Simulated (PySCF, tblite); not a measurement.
# C3H7BO2: Lewis adducts, NMR shifts, part 3 of 4

tblite 0.8.0 and PySCF 2.14.0. Atoms count from 0.

### Step 22. Relaxing the molecule with GFN2-xTB

This step treats C5H10BNO2, `B1OCCCO1.CC#N`.

What the job is given:

```
{"job": {"kind": "relax", "xc": "GFN2-xTB", "basis": "xTB"}, "charge": 0, "multiplicity": 1}
B     -0.676400     1.574400     0.251600
O      0.640600     1.493000     0.045100
C      1.260800     0.232300    -0.248200
C      0.408800    -0.901700     0.250300
C     -1.029100    -0.764300    -0.178200
O     -1.545200     0.515900     0.132200
H     -1.157000     2.660200     0.529500
H      2.266500     0.241200     0.187100
H      1.364600     0.165200    -1.349500
H      0.436900    -0.932200     1.378400
H      0.817000    -1.878100    -0.088600
H     -1.107500    -0.906700    -1.283200
H     -1.691500    -1.507900     0.297100
N     -1.119800     2.051900    -1.247200
C     -1.443600     2.407200    -2.300700
C     -1.830600     2.814900    -3.615000
H     -1.472400     2.091200    -4.378300
H     -2.921900     2.879700    -3.709500
H     -1.386600     3.799600    -3.857700
```

The log of the run:

```text
step      E/eV     max force
  0    -764.15773    4.937
  1    -764.30287   12.900
  2    -764.66339    3.624
  3    -764.90963    1.838
  4    -765.01494    0.875
  5    -765.09832    1.039
  6    -765.13172    0.576
  7    -765.15995    0.578
  8    -765.18174    0.645
  9    -765.21066    0.709
 10    -765.24345    0.744
 11    -765.27844    0.493
 12    -765.32046    0.686
 13    -765.38136    1.354
 14    -765.45113    1.341
 15    -765.57354    0.628
 16    -765.61681    0.469
 17    -765.64080    0.362
 18    -765.65799    0.247
 19    -765.66877    0.260
 20    -765.67669    0.243
 21    -765.68421    0.220
 22    -765.69148    0.247
 23    -765.69866    0.283
 24    -765.70632    0.232
 25    -765.71370    0.173
 26    -765.71988    0.174
 27    -765.72535    0.232
 28    -765.73086    0.224
 29    -765.73681    0.185
 30    -765.74312    0.227
 31    -765.74938    0.188
 32    -765.75536    0.201
 33    -765.76043    0.218
 34    -765.76486    0.212
 35    -765.76968    0.180
 36    -765.77524    0.211
 37    -765.78127    0.261
 38    -765.78554    0.211
 39    -765.78869    0.083
 40    -765.79031    0.076
 41    -765.79151    0.071
 42    -765.79255    0.058
 43    -765.79334    0.067
 44    -765.79412    0.075
 45    -765.79475    0.075
 46    -765.79537    0.060
 47    -765.79604    0.056
 48    -765.79675    0.071
 49    -765.79748    0.063
 50    -765.79819    0.062
 51    -765.79888    0.061
 52    -765.79951    0.055
 53    -765.80024    0.083
 54    -765.80111    0.061
 55    -765.80231    0.074
 56    -765.80315    0.081
 57    -765.80377    0.085
 58    -765.80435    0.080
 59    -765.80521    0.091
 60    -765.80613    0.076
 61    -765.80710    0.147
 62    -765.80777    0.101
 63    -765.80854    0.072
 64    -765.80929    0.094
 65    -765.81061    0.096
 66    -765.81177    0.082
 67    -765.81284    0.070
 68    -765.81395    0.075
 69    -765.81554    0.102
 70    -765.81775    0.126
 71    -765.82038    0.112
 72    -765.82336    0.153
 73    -765.82601    0.252
 74    -765.83009    0.179
 75    -765.83421    0.134
 76    -765.83769    0.121
 77    -765.84075    0.323
 78    -765.84440    0.169
 79    -765.84738    0.358
 80    -765.85011    0.133
 81    -765.85237    0.163
 82    -765.85519    0.203
 83    -765.85638    0.143
 84    -765.85771    0.081
 85    -765.85939    0.085
 86    -765.86102    0.108
 87    -765.86223    0.104
 88    -765.86291    0.065
 89    -765.86349    0.076
 90    -765.86407    0.064
 91    -765.86463    0.058
 92    -765.86516    0.063
 93    -765.86553    0.050
 94    -765.86582    0.075
 95    -765.86611    0.050
 96    -765.86654    0.046
 97    -765.86693    0.038
 98    -765.86735    0.042
 99    -765.86774    0.043
100    -765.86815    0.040
101    -765.86848    0.033
102    -765.86868    0.026
103    -765.86879    0.025
104    -765.86887    0.021
105    -765.86895    0.023
106    -765.86903    0.021
107    -765.86909    0.054
108    -765.86916    0.027
109    -765.86923    0.024
110    -765.86929    0.019
111    -765.86935    0.020
112    -765.86941    0.023
113    -765.86949    0.020
114    -765.86962    0.029
115    -765.86982    0.042
116    -765.87011    0.058
117    -765.87048    0.072
118    -765.87095    0.072
119    -765.87152    0.072
120    -765.87221    0.061
121    -765.87302    0.107
122    -765.87129    0.503
123    -765.86781    0.767
124    -765.87442    0.188
125    -765.87536    0.092
126    -765.87599    0.087
127    -765.87741    0.160
128    -765.87831    0.129
129    -765.87992    0.085
130    -765.88003    0.461
131    -765.88213    0.101
132    -765.88352    0.092
133    -765.88365    0.217
134    -765.88525    0.099
135    -765.88595    0.073
136    -765.88680    0.348
137    -765.88782    0.087
138    -765.88861    0.089
139    -765.88955    0.296
140    -765.89100    0.067
141    -765.89190    0.067
142    -765.89124    0.578
143    -765.89483    0.100
144    -765.89653    0.168
145    -765.89692    0.465
146    -765.90032    0.092
147    -765.90248    0.165
148    -765.90661    0.228
149    -765.91150    0.152
150    -765.91933    0.118
151    -765.92332    0.109
152    -765.92604    0.240
153    -765.92376    0.251
154    -765.92843    0.148
155    -765.92966    0.295
156    -765.93108    0.167
157    -765.93182    0.090
158    -765.93259    0.041
159    -765.93327    0.083
160    -765.93391    0.107
161    -765.93454    0.080
162    -765.93539    0.079
163    -765.93613    0.075
164    -765.93715    0.085
165    -765.93847    0.103
166    -765.94115    0.143
167    -765.94473    0.184
168    -765.94819    0.174
169    -765.95177    0.279
170    -765.95276    0.439
171    -765.95670    0.397
172    -765.95938    0.080
173    -765.96110    0.088
174    -765.96397    0.084
175    -765.96481    0.084
176    -765.96566    0.056
177    -765.96649    0.061
178    -765.96684    0.048
179    -765.96718    0.039
180    -765.96736    0.040
181    -765.96746    0.024
182    -765.96754    0.019
183    -765.96762    0.018
184    -765.96769    0.021
185    -765.96775    0.017
186    -765.96778    0.008
```

Relaxation path: (not every step is listed)

```csv
step,energy from step 0 (eV),largest force (eV/Å)
0,0.0000,4.9372
1,-0.1451,12.9003
2,-0.5057,3.6237
3,-0.7519,1.8382
4,-0.8572,0.8752
5,-0.9406,1.0394
6,-0.9740,0.5756
7,-1.0022,0.5783
8,-1.0240,0.6448
25,-1.5560,0.1733
42,-1.6348,0.0584
59,-1.6475,0.0907
76,-1.6800,0.1207
93,-1.7078,0.0498
110,-1.7116,0.0193
127,-1.7197,0.1602
144,-1.7388,0.1676
161,-1.7768,0.0802
178,-1.8091,0.0482
181,-1.8097,0.0238
182,-1.8098,0.0189
183,-1.8099,0.0178
184,-1.8100,0.0215
185,-1.8100,0.0173
186,-1.8100,0.0081
```

Close pairs (by a distance rule), those that changed most:

```csv
bond,before (Å),after (Å),change (Å)
B0–N13,1.634,3.639,+2.005
B0–H6,1.219,1.171,-0.049
C3–H9,1.129,1.093,-0.036
B0–O5,1.375,1.350,-0.024
C2–C3,1.503,1.527,+0.024
C3–H10,1.111,1.089,-0.022
C15–H16,1.111,1.090,-0.021
C3–C4,1.507,1.527,+0.021
```

The next job starts from the end point, and lists it.

### Step 23. Infrared spectrum with GFN2-xTB

What the job is given:

```
{"job": {"kind": "ir", "xc": "GFN2-xTB", "basis": "xTB"}, "charge": 0, "multiplicity": 1}
B     -0.881997     1.693792     0.102905
O      0.450273     1.689514    -0.116855
C      1.107364     0.460270    -0.369403
C      0.367774    -0.708076     0.278948
C     -1.090053    -0.668297    -0.174818
O     -1.671347     0.598707     0.077451
H     -1.389868     2.723682     0.330716
H      2.122808     0.553870     0.029602
H      1.159741     0.313227    -1.454922
H      0.407942    -0.598574     1.365267
H      0.829052    -1.652811    -0.005073
H     -1.152768    -0.868808    -1.251138
H     -1.691248    -1.408000     0.363983
N     -0.583132     0.436684    -3.298822
C     -1.062876     1.465954    -3.162906
C     -1.664409     2.757488    -3.008086
H     -2.005729     3.122106    -3.976574
H     -2.507712     2.679207    -2.323341
H     -0.930165     3.445899    -2.591672
```

The log of the run:

```text
mode    cm-1     km/mol
  1       7.6     10.06
  2      51.9      1.88
  3      55.9      1.23
  4      71.1      2.30
  5      84.5      0.70
  6      94.7     15.88
  7     191.2      1.56
  8     272.6      1.18
  9     388.9      3.95
 10     391.2      3.21
 11     406.9     24.46
 12     448.5      7.34
 13     492.0      2.52
 14     699.5     12.39
 15     792.7     99.77
 16     870.5      9.39
 17     892.7      1.15
 18     914.4      3.22
 19     945.7      6.64
 20     986.8      1.62
 21     997.8     11.71
 22     998.4     13.56
 23    1001.0     13.93
 24    1034.0      1.93
 25    1113.4     21.10
 26    1127.5      6.09
 27    1175.2    156.79
 28    1175.4     55.73
 29    1193.9      5.52
 30    1246.0    297.00
 31    1246.8      5.82
 32    1322.7     13.47
 33    1333.8      5.79
 34    1344.4    151.00
 35    1366.9     27.52
 36    1415.0      8.75
 37    1421.5     14.41
 38    1457.2      0.50
 39    1464.9      9.55
 40    1475.4      2.97
 41    2418.1    193.66
 42    2639.0    168.04
 43    2912.6      3.61
 44    2916.6     35.13
 45    2936.0     48.27
 46    2936.8     36.62
 47    2981.3     45.39
 48    3011.2     31.05
 49    3014.3      6.00
 50    3022.0      2.88
 51    3025.4      2.35
ZPE 393.474  H(298)-E 424.742  G(298)-E 297.235 kJ/mol  S 427.66 J/(mol K)
```

The strongest bands and the atoms that carry them (share of the mass-weighted mode):

```csv
cm⁻¹,km/mol,atoms
793,99.8,"H6 70 %, B0 27 %"
1175,156.8,"O1 27 %, O5 26 %, B0 15 %, C2 13 %"
1175,55.7,"H10 25 %, H9 21 %, B0 13 %"
1246,297.0,"B0 32 %, H10 15 %, H11 12 %"
1344,151.0,"H8 18 %, H11 16 %, B0 15 %"
2418,193.7,"C14 60 %, N13 39 %"
2639,168.0,H6 92 %
2936,48.3,"H7 80 %, H8 13 %"
```

### Step 24. Optimising the geometry at PBE0-D3(BJ)/ma-def2-SVP

This step treats C5H10BNO2, `B1OCCCO1.CC#N`.

The job, as its differences from that of step 23:

```diff
@@ -1,2 +1,2 @@
-{"job": {"kind": "ir", "xc": "GFN2-xTB", "basis": "xTB"}, "charge": 0, "multiplicity": 1}
+{"job": {"xc": "PBE0", "basis": "ma-def2-SVP", "d3": "d3bj", "grid": 1, "kind": "geom"}, "charge": 0, "multiplicity": 1}
 B     -0.881997     1.693792     0.102905
```

The log of the run:

```text
step   0  E = -425.88548832  max force = 0.031652
step   1  E = -425.88809340  max force = 0.001683
step   2  E = -425.88810996  max force = 0.000375
step   3  E = -425.88810864  max force = 0.000624
step   4  E = -425.88812487  max force = 0.000514
step   5  E = -425.88814787  max force = 0.000183
step   6  E = -425.88817603  max force = 0.000239
step   7  E = -425.88820209  max force = 0.000280
step   8  E = -425.88821617  max force = 0.000319
optimisation converged
```

Run time: 3.3 min. Hardware: 1 thread of Arm Neoverse V1, shared host; peak memory 0.96 GiB.

The steps of the relaxation:

```csv
step,energy from step 0 (eV),largest force component (eV/Å)
0,0.0000,1.6276
1,-0.0709,0.0865
2,-0.0713,0.0193
3,-0.0713,0.0321
4,-0.0717,0.0264
5,-0.0724,0.0094
6,-0.0731,0.0123
7,-0.0738,0.0144
8,-0.0742,0.0164
```

Distances of close pairs at the start and the end, largest changes first:

```csv
bond,before (Å),after (Å),change (Å)
B0–H6,1.171,1.208,+0.037
C14–C15,1.433,1.451,+0.018
N13–C14,1.144,1.157,+0.014
C3–H10,1.089,1.101,+0.012
C3–H9,1.093,1.104,+0.011
C3–C4,1.527,1.517,-0.010
C15–H17,1.089,1.099,+0.010
C2–C3,1.527,1.517,-0.010
```

The next job starts from the end point, and lists it.

```csv
at the end point,value
"rotational constants (GHz, main isotopes)","2.367, 1.069, 1.027"
dipole moment (D),0.69
```

### Step 25. Single point (C5H10BNO2): wB97X-D3(BJ)/ma-def2-SVP

Geometry: PBE0-D3(BJ)/ma-def2-SVP.

What the job is given:

```
{"job": {"kind": "sp", "xc": "wB97X", "basis": "ma-def2-SVP", "d3": "d3bj", "grid": 2}, "charge": 0, "multiplicity": 1}
B     -0.997745     1.548049     0.122868
O      0.355744     1.582868     0.014466
C      1.074907     0.394423    -0.277077
C      0.317562    -0.833184     0.193515
C     -1.096255    -0.808229    -0.355489
O     -1.735924     0.423512    -0.059490
H     -1.578402     2.575283     0.379839
H      2.054647     0.474806     0.217999
H      1.245880     0.348134    -1.365802
H      0.288043    -0.852867     1.296926
H      0.836460    -1.746975    -0.136666
H     -1.087953    -0.942660    -1.450183
H     -1.710608    -1.610254     0.081410
N     -0.438927     0.684065    -3.428240
C     -0.958256     1.694339    -3.206777
C     -1.609434     2.960738    -2.925883
H     -1.849078     3.479660    -3.864934
H     -2.537373     2.788174    -2.362706
H     -0.946484     3.595886    -2.321658
```

The log of the run:

```text
coarse grid: 15952 points
cycle   1  E = -426.3033396646  dE =  1.374e+00  |g| = 8.709e-01  |ddm| = 5.356e+00
cycle   2  E = -426.2668980997  dE =  3.644e-02  |g| = 1.040e+00  |ddm| = 2.247e+00
cycle   3  E = -426.4714192105  dE = -2.045e-01  |g| = 1.194e-01  |ddm| = 1.020e+00
cycle   4  E = -426.4735387290  dE = -2.120e-03  |g| = 7.682e-02  |ddm| = 1.889e-01
cycle   5  E = -426.4747564658  dE = -1.218e-03  |g| = 1.031e-02  |ddm| = 9.049e-02
cycle   6  E = -426.4747837978  dE = -2.733e-05  |g| = 2.959e-03  |ddm| = 2.645e-02
cycle   7  E = -426.4747863847  dE = -2.587e-06  |g| = 6.652e-04  |ddm| = 9.326e-03
final grid: 154376 points
cycle   8  E = -426.5410640641  dE = -3.139e-05  |g| = 7.320e-03  |ddm| = 5.600e-02
cycle   9  E = -426.5410635143  dE =  5.498e-07  |g| = 7.828e-03  |ddm| = 1.621e-02
cycle  10  E = -426.5410740840  dE = -1.057e-05  |g| = 2.627e-04  |ddm| = 7.306e-03
cycle  11  E = -426.5410741026  dE = -1.862e-08  |g| = 1.747e-04  |ddm| = 1.052e-03
cycle  12  E = -426.5410741092  dE = -6.577e-09  |g| = 5.753e-05  |ddm| = 3.528e-04
converged SCF energy = -426.5410741092
```

Run time: 18 s. Hardware: 1 thread of Arm Neoverse V1, shared host; peak memory 1 GiB.

### Step 26. Single point (C₂H₃N): wB97X-D3(BJ)/ma-def2-SVP

Geometry: PBE0-D3(BJ)/ma-def2-SVP.

What the job is given:

```
{"job": {"kind": "sp", "xc": "wB97X", "basis": "ma-def2-SVP", "d3": "d3bj", "grid": 2}, "charge": 0, "multiplicity": 1}
N      2.122944    -0.006810     0.000419
C      0.966063    -0.003210    -0.003808
C     -0.486742     0.001443    -0.008996
H     -0.865804    -0.730909    -0.735805
H     -0.870440    -0.258861     0.987635
H     -0.861891     0.997675    -0.282927
```

The log of the run:

```text
coarse grid: 5096 points
cycle   1  E = -132.6363618960  dE =  2.561e-01  |g| = 4.794e-01  |ddm| = 2.738e+00
cycle   2  E = -132.5808275968  dE =  5.553e-02  |g| = 7.512e-01  |ddm| = 1.111e+00
cycle   3  E = -132.6998259208  dE = -1.190e-01  |g| = 3.244e-02  |ddm| = 5.550e-01
cycle   4  E = -132.7001605144  dE = -3.346e-04  |g| = 7.739e-03  |ddm| = 8.288e-02
cycle   5  E = -132.7001797700  dE = -1.926e-05  |g| = 2.841e-03  |ddm| = 1.848e-02
cycle   6  E = -132.7001825083  dE = -2.738e-06  |g| = 6.965e-04  |ddm| = 6.636e-03
final grid: 49528 points
cycle   7  E = -132.7109690500  dE = -4.640e-06  |g| = 1.093e-03  |ddm| = 1.231e-02
cycle   8  E = -132.7109692053  dE = -1.552e-07  |g| = 8.906e-04  |ddm| = 2.792e-03
cycle   9  E = -132.7109693694  dE = -1.642e-07  |g| = 2.909e-04  |ddm| = 9.131e-04
cycle  10  E = -132.7109693869  dE = -1.749e-08  |g| = 9.878e-05  |ddm| = 2.831e-04
cycle  11  E = -132.7109693893  dE = -2.345e-09  |g| = 9.404e-06  |ddm| = 1.569e-04
converged SCF energy = -132.7109693893
```

Wall time 0.86 s (1 thread of Arm Neoverse V1, shared host); peak memory 0.47 GiB.

### Step 27. Lewis adducts: wB97X-D3(BJ)/ma-def2-SVP

This step combines the energies above: geometries from PBE0-D3(BJ)/ma-def2-SVP, zero-point and thermal terms from GFN2-xTB.

What the job is given:

```
{"job": {"kind": "la", "atoms": [0], "partners": ["H-", "F-", "CH3-", "CH3CN"], "geom": {"xc": "PBE0", "basis": "ma-def2-SVP", "d3": "d3bj", "grid": 1}, "level": {"xc": "wB97X", "basis": "ma-def2-SVP", "d3": "d3bj"}}, "charge": 0, "multiplicity": 1}
B     -0.692613     1.580495     0.256912
O      0.651353     1.484348     0.068114
C      1.243347     0.239930    -0.251364
C      0.411268    -0.916366     0.270912
C     -1.025883    -0.760478    -0.189547
O     -1.534161     0.517619     0.140986
H     -1.157463     2.654365     0.540464
H      2.255086     0.232178     0.182091
H      1.355640     0.172035    -1.348306
H      0.446305    -0.929478     1.373099
H      0.823922    -1.874168    -0.081732
H     -1.099088    -0.899948    -1.283095
H     -1.680282    -1.510215     0.280547
```

Output (the driver's rows laid out field by field):

```text
Lewis adducts, wB97X-D3(BJ)/ma-def2-SVP // PBE0-D3(BJ)/ma-def2-SVP

row 1
  formula                 C3H8BO2
  charge                  -1
  multiplicity            1
  smiles                  [BH2-]1OCCCO1
  kept                    yes
  pieces                  1
  point_group             Cs
  partner                 H-
  start_atom              0
  bound_to                0 B 1.273
  nearest                 0 B 1.273
  parent_bonds_kept       yes
  electronic              175.72
  enthalpy                167.27
  free_energy             135.81
  partner_charge          -0.157

row 2
  formula                 C3H7BFO2
  charge                  -1
  multiplicity            1
  smiles                  F[BH-]1OCCCO1
  kept                    yes
  pieces                  1
  point_group             Cs
  partner                 F-
  start_atom              0
  bound_to                0 B 1.455
  nearest                 0 B 1.455
  parent_bonds_kept       yes
  electronic              206.11
  enthalpy                208.99
  free_energy             172.83
  partner_charge          -0.491

row 3
  formula                 C4H10BO2
  charge                  -1
  multiplicity            1
  smiles                  C[BH-]1OCCCO1
  kept                    yes
  pieces                  1
  point_group             Cs
  partner                 CH3-
  start_atom              0
  bound_to                0 B 1.647
  nearest                 0 B 1.647
  parent_bonds_kept       yes
  faults                  imaginary_mode
  electronic              257.85
  enthalpy                242.94
  free_energy             197.14
  partner_charge          -0.281

row 4
  formula                 C5H10BNO2
  charge                  0
  multiplicity            1
  smiles                  B1OCCCO1.CC#N
  kept                    no
  pieces                  2
  point_group             C1
  partner                 CH3CN
  start_atom              0
  nearest                 11 H 2.642
  parent_bonds_kept       yes
  electronic              25.49
  enthalpy                20.13
  free_energy             -16.25
  partner_charge          0.011
```

Run time: 10 min. Hardware: 1 thread of Arm Neoverse V1, shared host; peak memory 0.47 GiB.

Some single points behind these values are not shown above.

Energy given off on binding (kJ/mol, gas phase, 298 K for the thermal columns):

```csv
partner,nearest atom,electronic,enthalpy,free energy
H-,"B0, 1.27 Å",175.7,167.3,135.8
F-,"B0, 1.46 Å",206.1,209.0,172.8
CH3-,"B0, 1.65 Å",257.9,242.9,197.1
CH3CN,"H11, 2.64 Å",25.5,20.1,-16.2
```

The driver flags rows whose values are rough: an imaginary mode (CH3-).

### Step 28. NMR shifts: GIAO PBE0/pcSseg-1

The job, as its differences from that of step 27:

```diff
@@ -1,2 +1,2 @@
-{"job": {"kind": "la", "atoms": [0], "partners": ["H-", "F-", "CH3-", "CH3CN"], "geom": {"xc": "PBE0", "basis": "ma-def2-SVP", "d3": "d3bj", "grid": 1}, "level": {"xc": "wB97X", "basis": "ma-def2-SVP", "d3": "d3bj"}}, "charge": 0, "multiplicity": 1}
+{"job": {"kind": "nmr", "xc": "PBE0", "basis": "pcSseg-1", "pop": false}, "charge": 0, "multiplicity": 1}
 B     -0.692613     1.580495     0.256912
```

Method: GIAO PBE0/pcSseg-1 NMR shielding, non-relativistic, gas phase.

The log of the run:

```text
coarse grid: 10856 points
cycle   1  E = -293.3896972648  dE =  8.455e-01  |g| = 7.466e-01  |ddm| = 3.048e+00
cycle   2  E = -293.2922360802  dE =  9.746e-02  |g| = 1.062e+00  |ddm| = 1.192e+00
cycle   3  E = -293.4894793630  dE = -1.972e-01  |g| = 6.895e-02  |ddm| = 7.369e-01
cycle   4  E = -293.4902883323  dE = -8.090e-04  |g| = 2.617e-02  |ddm| = 5.591e-02
cycle   5  E = -293.4904409269  dE = -1.526e-04  |g| = 6.680e-03  |ddm| = 2.315e-02
cycle   6  E = -293.4904505627  dE = -9.636e-06  |g| = 5.867e-04  |ddm| = 5.165e-03
final grid: 104856 points
cycle   7  E = -293.5456965395  dE = -3.062e-05  |g| = 1.088e-02  |ddm| = 2.120e-02
cycle   8  E = -293.5456756756  dE =  2.086e-05  |g| = 1.542e-02  |ddm| = 1.484e-02
cycle   9  E = -293.5457189923  dE = -4.332e-05  |g| = 8.943e-04  |ddm| = 8.814e-03
cycle  10  E = -293.5457191679  dE = -1.756e-07  |g| = 1.845e-04  |ddm| = 8.734e-04
cycle  11  E = -293.5457191746  dE = -6.759e-09  |g| = 4.034e-05  |ddm| = 1.618e-04
cycle  12  E = -293.5457191750  dE = -3.932e-10  |g| = 1.208e-05  |ddm| = 4.909e-05
converged SCF energy = -293.5457191750

GIAO shielding tensors (ppm)
atom      isotropic    diamagn.    paramagn.     s11        s22        s33       span
  0 B       76.877     197.559    -120.682     60.615     73.820     96.196     35.581
  1 O      203.781     393.115    -189.334     74.087    196.385    340.873    266.786
  2 C      121.762     244.375    -122.613    103.804    107.688    153.795     49.991
  3 C      154.767     252.203     -97.437    146.223    156.095    161.983     15.760
  4 C      121.847     244.448    -122.601    103.801    107.875    153.865     50.064
  5 O      203.751     393.109    -189.357     73.989    196.429    340.835    266.847
  6 H       27.182      28.991      -1.809     24.058     26.311     31.175      7.117
  7 H       27.300      28.628      -1.328     23.007     26.597     32.297      9.290
  8 H       27.353      29.702      -2.349     23.226     26.209     32.624      9.397
  9 H       29.318      31.128      -1.810     25.563     27.754     34.637      9.074
 10 H       29.866      30.434      -0.568     26.486     27.026     36.085      9.600
 11 H       27.357      29.731      -2.374     23.244     26.203     32.624      9.379
 12 H       27.306      28.642      -1.336     23.009     26.609     32.300      9.291
```

Wall time 9.8 s (1 thread of Arm Neoverse V1, shared host); peak memory 0.68 GiB.

No reference compound was run at this level, so shieldings alone are listed. Atoms listed in one row are averaged.

```csv
atoms,environment,σ (ppm)
"C2, C4",sp3 CH2 bonded to O,121.8
C3,sp3 CH2 in a ring,154.8
H6,"hydrogen on a boron bonded to 2 O, in a 6-membered ring",27.18
"H7, H8, H11, H12",hydrogen on an sp3 CH2 bonded to O,27.33
"H9, H10",hydrogen on an sp3 CH2 in a ring,29.59
B0,"boron bonded to 2 O, H, in a 6-membered ring",76.9
"O1, O5","oxygen bonded to C, B, in a 6-membered ring",203.8
```

Ring of atoms B0, O1, C2, C3, C4, O5: NICS(0) -1.1, NICS(1) -1.3, NICS(1)zz 1.0 ppm (means of both faces). The ring holds saturated atoms, so no π current runs round it: these values come from its σ bonds, any local π bonds and neighbouring rings, and say nothing of aromaticity.

[end of part 3 of 4]
